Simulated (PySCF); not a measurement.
# C₃H₅BF₂O: core binding energies at several levels of theory

Aim: compute the core binding energies of C₃H₅BF₂O (`FB(F)C[C@@H]1CO1`) at several levels, and see how far they spread and what each costs.

The runs use PySCF 2.14.0, with density-fitted response routines of our own; the level of theory stands in each step. All values are computed, except where a source is named. Atoms count from 0, in the outputs and in this text.

### 1 The molecule as given

12 atoms, charge 0, multiplicity 1; geometry from: GFN2-xTB. The atoms were then displaced at random by about 0.01 Å, so the start is not that level's minimum.

Bonds of the start (Å): F0–B1 1.31, B1–F2 1.33, B1–C3 1.60, C3–C4 1.48, C4–C5 1.47, C5–O6 1.41, O6–C4 1.40, C3–H7 1.10, C3–H8 1.07, C4–H9 1.11, C5–H10 1.07, C5–H11 1.09.

### 2 Geometry optimisation at PBE0-D3(BJ)/def2-SVP

What the job is given:

```
{"job": {"xc": "PBE0", "basis": "def2-SVP", "d3": "d3bj", "grid": 1, "shake": 0.01, "kind": "geom"}, "charge": 0, "multiplicity": 1}
F     -1.699940     1.043140     1.248590
B     -1.824590     0.328210     0.155620
F     -3.013470     0.399300    -0.440390
C     -0.613650    -0.563140    -0.405220
C      0.656390    -0.441120     0.346500
C      1.667800     0.552760    -0.036040
O      1.841700    -0.819290    -0.296310
H     -0.939630    -1.610160    -0.389180
H     -0.469820    -0.333040    -1.436850
H      0.605900    -0.722140     1.415200
H      1.487180     1.171600    -0.891610
H      2.341820     0.965620     0.720660
```

Launch:

```
$ OMP_NUM_THREADS=1 python probes_run.py task.json out
```

This one command runs all jobs of the session in turn.

The log of the run:

```text
step   0  E = -416.42418259  max force = 0.027795
step   1  E = -416.42671237  max force = 0.005005
step   2  E = -416.42709816  max force = 0.004923
step   3  E = -416.42724721  max force = 0.002597
step   4  E = -416.42730442  max force = 0.001459
step   5  E = -416.42732872  max force = 0.000729
step   6  E = -416.42734767  max force = 0.001335
step   7  E = -416.42738462  max force = 0.004839
step   8  E = -416.42743102  max force = 0.002531
step   9  E = -416.42747319  max force = 0.000546
step  10  E = -416.42748674  max force = 0.000755
step  11  E = -416.42749426  max force = 0.000480
step  12  E = -416.42749840  max force = 0.000136
optimisation converged
```

It took 74 s on 1 thread of Arm Neoverse V1, shared host; peak memory 0.51 GiB.

The steps of the relaxation:

```
step  energy from step 0 (eV)  largest force component (eV/Å)
   0                   0.0000                          1.4293
   1                  -0.0688                          0.2574
   2                  -0.0793                          0.2532
   3                  -0.0834                          0.1335
   4                  -0.0849                          0.0750
   5                  -0.0856                          0.0375
   6                  -0.0861                          0.0686
   7                  -0.0871                          0.2488
   8                  -0.0884                          0.1301
   9                  -0.0895                          0.0281
  10                  -0.0899                          0.0388
  11                  -0.0901                          0.0247
  12                  -0.0902                          0.0070
```

Close pairs (by a distance rule), those that changed most:

| bond | before (Å) | after (Å) | change (Å) |
| --- | --- | --- | --- |
| B1–C3 | 1.605 | 1.562 | -0.043 |
| C3–H8 | 1.067 | 1.104 | +0.037 |
| C5–H10 | 1.071 | 1.099 | +0.028 |
| C3–C4 | 1.481 | 1.502 | +0.022 |
| B1–F2 | 1.332 | 1.319 | -0.012 |
| C4–O6 | 1.400 | 1.410 | +0.010 |
| C3–H7 | 1.097 | 1.106 | +0.009 |
| F0–B1 | 1.312 | 1.321 | +0.009 |

The end geometry stands in the next job.

```
                         at the end point                value
  point group (found at 0.08 Å tolerance)                   C1
rotational constants (GHz, main isotopes)  6.399, 1.383, 1.232
                        dipole moment (D)                 0.47
```

### 3 Core-electron binding energies: SCAN, X2C

What the job is given:

```
{"job": {"kind": "xps"}, "charge": 0, "multiplicity": 1}
F     -1.625445     0.826919     1.457585
B     -1.800753     0.136270     0.345707
F     -3.028851     0.105159    -0.135764
C     -0.622928    -0.608959    -0.359992
C      0.720775    -0.375825     0.270398
C      1.602772     0.708703    -0.160794
O      1.859806    -0.630627    -0.520867
H     -0.861131    -1.688780    -0.369590
H     -0.601734    -0.315851    -1.423802
H      0.813049    -0.712508     1.313303
H      1.281302     1.369833    -0.977447
H      2.305573     1.159556     0.551532
```

With the program's defaults for keys left out, this is: delta-SCF UKS SCAN, pcX-2 on the ionised atom, pcseg-1 elsewhere, spin-free X2C.

The log of the run:

```text
ground state, core basis on atom 0 (F), 154 functions
  cycle   1  E = -417.16136217  |g| = 8.40e-01
  cycle   2  E = -416.92053454  |g| = 1.48e+00
  cycle   3  E = -417.27633822  |g| = 1.79e-01
  cycle   4  E = -417.28303212  |g| = 5.32e-02
  cycle   5  E = -417.28347449  |g| = 2.33e-02
  cycle   6  E = -417.28356522  |g| = 5.52e-03
  cycle   7  E = -417.28357159  |g| = 1.73e-03
  cycle   8  E = -417.28357165  |g| = 9.07e-04
  cycle   9  E = -417.28357162  |g| = 1.65e-04
  E(ground) = -417.28733224 Eh
hole in F 1s of atom 0
  cycle   1  E = -390.90379338  |g| = 2.58e+00
  cycle   2  E = -389.90700299  |g| = 2.43e+00
  cycle   3  E = -391.11160024  |g| = 1.23e+00
  cycle   4  E = -391.73254310  |g| = 3.60e-01
  cycle   5  E = -391.76659812  |g| = 1.75e-01
  cycle   6  E = -391.77951298  |g| = 3.83e-02
  cycle   7  E = -391.78019418  |g| = 8.27e-03
  cycle   8  E = -391.78022110  |g| = 3.54e-03
  cycle   9  E = -391.78022682  |g| = 1.54e-03
  cycle  10  E = -391.78022703  |g| = 5.09e-04
  cycle  11  E = -391.78022663  |g| = 2.29e-04
  E(ion) = -391.79105657 Eh   <S^2> = 0.7564   hole on atom = 1.000   binding energy = 693.789 eV
ground state, core basis on atom 1 (B), 154 functions
  cycle   1  E = -417.23914406  |g| = 1.18e-01
  cycle   2  E = -417.23555160  |g| = 1.88e-01
  cycle   3  E = -417.24097917  |g| = 1.25e-02
  cycle   4  E = -417.24098964  |g| = 1.04e-02
  cycle   5  E = -417.24100670  |g| = 1.77e-03
  cycle   6  E = -417.24100660  |g| = 4.02e-04
  E(ground) = -417.24383076 Eh
hole in B 1s of atom 1
  cycle   1  E = -409.52495725  |g| = 1.17e+00
  cycle   2  E = -407.17989020  |g| = 2.19e+00
  cycle   3  E = -409.52927044  |g| = 9.16e-01
  cycle   4  E = -409.85439227  |g| = 2.78e-01
  cycle   5  E = -409.88635661  |g| = 1.63e-01
  cycle   6  E = -409.70244061  |g| = 5.23e-01
  cycle   7  E = -409.89751555  |g| = 3.65e-02
  cycle   8  E = -409.81309675  |g| = 3.62e-01
  cycle   9  E = -409.81424215  |g| = 3.59e-01
  cycle  10  E = -409.81523084  |g| = 3.58e-01
  cycle  11  E = -409.81809747  |g| = 3.52e-01
  cycle  12  E = -409.80293656  |g| = 3.80e-01
  cycle  13  E = -409.76633238  |g| = 4.36e-01
  cycle  14  E = -409.85738818  |g| = 2.54e-01
  cycle  15  E = -409.89811114  |g| = 1.35e-02
  cycle  16  E = -409.89818179  |g| = 9.90e-03
  cycle  17  E = -409.89821549  |g| = 2.63e-03
  cycle  18  E = -409.89810837  |g| = 1.27e-02
  cycle  19  E = -409.89808037  |g| = 1.41e-02
  cycle  20  E = -409.89807426  |g| = 1.44e-02
  cycle  21  E = -409.89807017  |g| = 1.49e-02
  cycle  22  E = -409.89802801  |g| = 1.69e-02
  cycle  23  E = -409.89818438  |g| = 7.31e-03
  cycle  24  E = -409.89821500  |g| = 2.75e-03
  cycle  25  E = -409.89821822  |g| = 1.80e-03
  cycle  26  E = -409.89821945  |g| = 4.57e-04
  E(ion) = -409.90365428 Eh   <S^2> = 0.9261   hole on atom = 1.000   binding energy = 199.736 eV
ground state, core basis on atom 3 (C), 154 functions
  cycle   1  E = -417.23960071  |g| = 5.91e-02
  cycle   2  E = -417.23952125  |g| = 3.09e-02
  cycle   3  E = -417.23955176  |g| = 2.80e-02
  cycle   4  E = -417.23967681  |g| = 4.52e-03
  cycle   5  E = -417.23968208  |g| = 7.44e-04
  cycle   6  E = -417.23968129  |g| = 2.31e-04
  E(ground) = -417.24069576 Eh
hole in C 1s of atom 3
  cycle   1  E = -405.98463982  |g| = 1.51e+00
  cycle   2  E = -405.28567527  |g| = 1.86e+00
  cycle   3  E = -406.45503929  |g| = 4.75e-01
  cycle   4  E = -406.49348212  |g| = 3.60e-01
  cycle   5  E = -406.54026892  |g| = 6.59e-02
  cycle   6  E = -406.54140178  |g| = 3.62e-02
  cycle   7  E = -406.54187063  |g| = 7.34e-03
  cycle   8  E = -406.54188784  |g| = 4.18e-03
  cycle   9  E = -406.54189641  |g| = 1.24e-03
  cycle  10  E = -406.54189730  |g| = 7.83e-04
  cycle  11  E = -406.54189827  |g| = 4.20e-04
  E(ion) = -406.54176550 Eh   <S^2> = 0.7668   hole on atom = 1.000   binding energy = 291.133 eV
ground state, core basis on atom 4 (C), 154 functions
  cycle   1  E = -417.24405208  |g| = 5.92e-02
  cycle   2  E = -417.24404337  |g| = 2.08e-02
  cycle   3  E = -417.24406181  |g| = 1.91e-02
  cycle   4  E = -417.24414601  |g| = 4.40e-03
  cycle   5  E = -417.24414868  |g| = 9.69e-04
  cycle   6  E = -417.24414924  |g| = 2.45e-04
  E(ground) = -417.24494625 Eh
hole in C 1s of atom 4
  cycle   1  E = -405.93331696  |g| = 1.51e+00
  cycle   2  E = -404.93141240  |g| = 2.10e+00
  cycle   3  E = -406.40257177  |g| = 4.91e-01
  cycle   4  E = -406.44757903  |g| = 3.48e-01
  cycle   5  E = -406.49219155  |g| = 8.03e-02
  cycle   6  E = -406.49457757  |g| = 2.47e-02
  cycle   7  E = -406.49486268  |g| = 7.49e-03
  cycle   8  E = -406.49489461  |g| = 3.65e-03
  cycle   9  E = -406.49490078  |g| = 2.22e-03
  cycle  10  E = -406.49490487  |g| = 1.05e-03
  cycle  11  E = -406.49490609  |g| = 4.72e-04
  E(ion) = -406.49408801 Eh   <S^2> = 0.7740   hole on atom = 1.000   binding energy = 292.546 eV
ground state, core basis on atom 5 (C), 154 functions
  cycle   1  E = -417.24303083  |g| = 5.82e-02
  cycle   2  E = -417.24299099  |g| = 2.31e-02
  cycle   3  E = -417.24295610  |g| = 2.67e-02
  cycle   4  E = -417.24310166  |g| = 5.25e-03
  cycle   5  E = -417.24310767  |g| = 9.26e-04
  cycle   6  E = -417.24310851  |g| = 2.08e-04
  E(ground) = -417.24379757 Eh
hole in C 1s of atom 5
  cycle   1  E = -405.94306200  |g| = 1.51e+00
  cycle   2  E = -405.07489961  |g| = 1.99e+00
  cycle   3  E = -406.40835768  |g| = 4.90e-01
  cycle   4  E = -406.45259834  |g| = 3.49e-01
  cycle   5  E = -406.49846068  |g| = 7.02e-02
  cycle   6  E = -406.50017388  |g| = 2.65e-02
  cycle   7  E = -406.50051609  |g| = 7.78e-03
  cycle   8  E = -406.50054421  |g| = 4.25e-03
  cycle   9  E = -406.50055211  |g| = 1.73e-03
  cycle  10  E = -406.50055470  |g| = 8.98e-04
  cycle  11  E = -406.50055538  |g| = 4.21e-04
  E(ion) = -406.49973367 Eh   <S^2> = 0.7729   hole on atom = 1.000   binding energy = 292.361 eV
ground state, core basis on atom 6 (O), 154 functions
  cycle   1  E = -417.27080685  |g| = 9.43e-02
  cycle   2  E = -417.27048102  |g| = 5.10e-02
  cycle   3  E = -417.27023309  |g| = 6.40e-02
  cycle   4  E = -417.27093973  |g| = 5.40e-03
  cycle   5  E = -417.27094646  |g| = 7.20e-04
  cycle   6  E = -417.27094571  |g| = 2.07e-04
  E(ground) = -417.27006430 Eh
hole in O 1s of atom 6
  cycle   1  E = -396.65339739  |g| = 2.22e+00
  cycle   2  E = -395.86554062  |g| = 2.40e+00
  cycle   3  E = -397.38011249  |g| = 5.37e-01
  cycle   4  E = -397.45879919  |g| = 2.04e-01
  cycle   5  E = -397.47461190  |g| = 8.72e-02
  cycle   6  E = -397.47706275  |g| = 2.93e-02
  cycle   7  E = -397.47734129  |g| = 8.88e-03
  cycle   8  E = -397.47737237  |g| = 2.79e-03
  cycle   9  E = -397.47737462  |g| = 1.23e-03
  cycle  10  E = -397.47737645  |g| = 5.54e-04
  cycle  11  E = -397.47737578  |g| = 2.34e-04
  E(ion) = -397.47697752 Eh   <S^2> = 0.7660   hole on atom = 1.000   binding energy = 538.597 eV
```

Wall time 49 s (1 thread of Arm Neoverse V1, shared host); peak memory 0.54 GiB.

The holes in one table. −ε is the ground-state orbital energy:

```
     hole  stands for             environment          ΔSCF (eV)  −ε (eV)   ⟨S²⟩
F1s on F0      F0, F2    fluorine bonded to B             693.79    667.4  0.756
B1s on B1          B1  boron bonded to C, 2 F  199.74 (doubtful)    183.1  0.926
C1s on C3          C3     sp3 CH2 bonded to B             291.13    273.9  0.767
C1s on C4          C4     epoxide ring carbon             292.55    275.4  0.774
C1s on C5          C5     epoxide ring carbon             292.36    275.1  0.773
O1s on O6          O6            ether oxygen             538.60    517.0  0.766
```

Each hole run stands for the others of its class of like atoms.

Doubtful: the ion did not converge, its hole moved, or its ⟨S²⟩ is well above 0.75.

### 4 Core-electron binding energies: B3LYP, X2C

Same as in step 3 but for these lines:

```diff
@@ -1,2 +1,2 @@
-{"job": {"kind": "xps"}, "charge": 0, "multiplicity": 1}
+{"job": {"kind": "xps", "xc": "B3LYP"}, "charge": 0, "multiplicity": 1}
 F     -1.625445     0.826919     1.457585
```

Method: delta-SCF UKS B3LYP, pcX-2 on the ionised atom, pcseg-1 elsewhere, spin-free X2C.

The log of the run:

```text
ground state, core basis on atom 0 (F), 154 functions
  cycle   1  E = -417.31644233  |g| = 8.31e-01
  cycle   2  E = -417.12153814  |g| = 1.37e+00
  cycle   3  E = -417.43429029  |g| = 1.29e-01
  cycle   4  E = -417.43738442  |g| = 4.94e-02
  cycle   5  E = -417.43780947  |g| = 1.39e-02
  cycle   6  E = -417.43784071  |g| = 3.72e-03
  cycle   7  E = -417.43784286  |g| = 5.87e-04
  cycle   8  E = -417.43784376  |g| = 2.55e-04
  E(ground) = -417.43788994 Eh
hole in F 1s of atom 0
  cycle   1  E = -391.06878965  |g| = 2.60e+00
  cycle   2  E = -391.13571077  |g| = 2.06e+00
  cycle   3  E = -391.92008543  |g| = 3.36e-01
  cycle   4  E = -391.92190468  |g| = 3.01e-01
  cycle   5  E = -391.95193730  |g| = 2.54e-02
  cycle   6  E = -391.95214033  |g| = 1.31e-02
  cycle   7  E = -391.95221173  |g| = 3.65e-03
  cycle   8  E = -391.95221636  |g| = 8.22e-04
  cycle   9  E = -391.95221694  |g| = 2.50e-04
  E(ion) = -391.95216664 Eh   <S^2> = 0.7543   hole on atom = 1.000   binding energy = 693.502 eV
ground state, core basis on atom 1 (B), 154 functions
  cycle   1  E = -417.39079690  |g| = 7.49e-02
  cycle   2  E = -417.38986604  |g| = 1.04e-01
  cycle   3  E = -417.39152413  |g| = 7.74e-03
  cycle   4  E = -417.39153022  |g| = 4.68e-03
  cycle   5  E = -417.39153321  |g| = 8.35e-04
  cycle   6  E = -417.39153431  |g| = 1.71e-04
  E(ground) = -417.39135943 Eh
hole in B 1s of atom 1
  cycle   1  E = -409.66168870  |g| = 1.17e+00
  cycle   2  E = -407.52202732  |g| = 2.08e+00
  cycle   3  E = -409.69895132  |g| = 8.85e-01
  cycle   4  E = -409.99544597  |g| = 2.62e-01
  cycle   5  E = -410.02468635  |g| = 1.54e-01
  cycle   6  E = -410.03348627  |g| = 3.86e-02
  cycle   7  E = -410.03406960  |g| = 1.19e-02
  cycle   8  E = -410.03411858  |g| = 7.10e-03
  cycle   9  E = -410.03414324  |g| = 2.47e-03
  cycle  10  E = -410.03414923  |g| = 1.64e-03
  cycle  11  E = -410.03415218  |g| = 8.45e-04
  cycle  12  E = -410.03415416  |g| = 3.52e-04
  E(ion) = -410.03397103 Eh   <S^2> = 0.7678   hole on atom = 1.000   binding energy = 200.205 eV
ground state, core basis on atom 3 (C), 154 functions
  cycle   1  E = -417.38741672  |g| = 4.72e-02
  cycle   2  E = -417.38728562  |g| = 3.78e-02
  cycle   3  E = -417.38748342  |g| = 1.80e-02
  cycle   4  E = -417.38753711  |g| = 3.37e-03
  cycle   5  E = -417.38753972  |g| = 6.32e-04
  cycle   6  E = -417.38753925  |g| = 7.75e-05
  E(ground) = -417.38738984 Eh
hole in C 1s of atom 3
  cycle   1  E = -406.13644488  |g| = 1.52e+00
  cycle   2  E = -405.62759160  |g| = 1.74e+00
  cycle   3  E = -406.63668373  |g| = 3.59e-01
  cycle   4  E = -406.66184733  |g| = 2.59e-01
  cycle   5  E = -406.68562143  |g| = 3.72e-02
  cycle   6  E = -406.68604992  |g| = 1.78e-02
  cycle   7  E = -406.68616543  |g| = 2.94e-03
  cycle   8  E = -406.68616899  |g| = 1.38e-03
  cycle   9  E = -406.68617049  |g| = 5.21e-04
  cycle  10  E = -406.68617073  |g| = 2.20e-04
  E(ion) = -406.68592053 Eh   <S^2> = 0.7591   hole on atom = 1.000   binding energy = 291.202 eV
ground state, core basis on atom 4 (C), 154 functions
  cycle   1  E = -417.39081609  |g| = 4.56e-02
  cycle   2  E = -417.39075878  |g| = 2.76e-02
  cycle   3  E = -417.39085293  |g| = 1.78e-02
  cycle   4  E = -417.39091466  |g| = 4.74e-03
  cycle   5  E = -417.39091836  |g| = 4.76e-04
  E(ground) = -417.39091992 Eh
hole in C 1s of atom 4
  cycle   1  E = -406.08275414  |g| = 1.52e+00
  cycle   2  E = -405.29448192  |g| = 1.98e+00
  cycle   3  E = -406.57318318  |g| = 4.08e-01
  cycle   4  E = -406.60819274  |g| = 2.74e-01
  cycle   5  E = -406.63557802  |g| = 4.87e-02
  cycle   6  E = -406.63650286  |g| = 1.41e-02
  cycle   7  E = -406.63660040  |g| = 2.77e-03
  cycle   8  E = -406.63660733  |g| = 1.39e-03
  cycle   9  E = -406.63660795  |g| = 9.17e-04
  cycle  10  E = -406.63660885  |g| = 3.21e-04
  E(ion) = -406.63658203 Eh   <S^2> = 0.7623   hole on atom = 1.000   binding energy = 292.640 eV
ground state, core basis on atom 5 (C), 154 functions
  cycle   1  E = -417.39025540  |g| = 4.56e-02
  cycle   2  E = -417.39016927  |g| = 2.95e-02
  cycle   3  E = -417.39029274  |g| = 1.77e-02
  cycle   4  E = -417.39035805  |g| = 3.54e-03
  cycle   5  E = -417.39036090  |g| = 3.95e-04
  E(ground) = -417.39015351 Eh
hole in C 1s of atom 5
  cycle   1  E = -406.09192477  |g| = 1.51e+00
  cycle   2  E = -405.41775659  |g| = 1.89e+00
  cycle   3  E = -406.57857277  |g| = 4.09e-01
  cycle   4  E = -406.61324234  |g| = 2.75e-01
  cycle   5  E = -406.64120301  |g| = 4.21e-02
  cycle   6  E = -406.64186965  |g| = 1.53e-02
  cycle   7  E = -406.64198688  |g| = 3.04e-03
  cycle   8  E = -406.64199317  |g| = 1.79e-03
  cycle   9  E = -406.64199604  |g| = 8.52e-04
  cycle  10  E = -406.64199534  |g| = 2.48e-04
  E(ion) = -406.64187111 Eh   <S^2> = 0.7621   hole on atom = 1.000   binding energy = 292.476 eV
ground state, core basis on atom 6 (O), 154 functions
  cycle   1  E = -417.41723799  |g| = 6.70e-02
  cycle   2  E = -417.41707289  |g| = 3.95e-02
  cycle   3  E = -417.41707920  |g| = 3.89e-02
  cycle   4  E = -417.41733420  |g| = 1.78e-03
  cycle   5  E = -417.41733434  |g| = 6.83e-04
  cycle   6  E = -417.41733444  |g| = 5.68e-05
  E(ground) = -417.41741436 Eh
hole in O 1s of atom 6
  cycle   1  E = -396.81114659  |g| = 2.23e+00
  cycle   2  E = -396.21886209  |g| = 2.33e+00
  cycle   3  E = -397.57784480  |g| = 4.10e-01
  cycle   4  E = -397.62330190  |g| = 1.29e-01
  cycle   5  E = -397.62977549  |g| = 4.19e-02
  cycle   6  E = -397.63045783  |g| = 1.12e-02
  cycle   7  E = -397.63049804  |g| = 3.23e-03
  cycle   8  E = -397.63050198  |g| = 1.06e-03
  cycle   9  E = -397.63050272  |g| = 5.40e-04
  cycle  10  E = -397.63050235  |g| = 2.18e-04
  E(ion) = -397.63064438 Eh   <S^2> = 0.7589   hole on atom = 1.000   binding energy = 538.425 eV
```

Wall time 54 s (1 thread of Arm Neoverse V1, shared host); peak memory 0.63 GiB.

Binding energies by hole, beside the orbital energy of the ground state; the difference holds orbital relaxation and, for a density functional, its self-interaction error:

```csv
hole,stands for,environment,ΔSCF (eV),−ε (eV),⟨S²⟩
F1s on F0,"F0, F2",fluorine bonded to B,693.50,672.8,0.754
B1s on B1,B1,"boron bonded to C, 2 F",200.20,186.6,0.768
C1s on C3,C3,sp3 CH2 bonded to B,291.20,277.2,0.759
C1s on C4,C4,epoxide ring carbon,292.64,278.8,0.762
C1s on C5,C5,epoxide ring carbon,292.48,278.5,0.762
O1s on O6,O6,ether oxygen,538.43,521.3,0.759
```

Each hole run stands for the others of its class of like atoms.

(Part 1 of 4 ends here.)
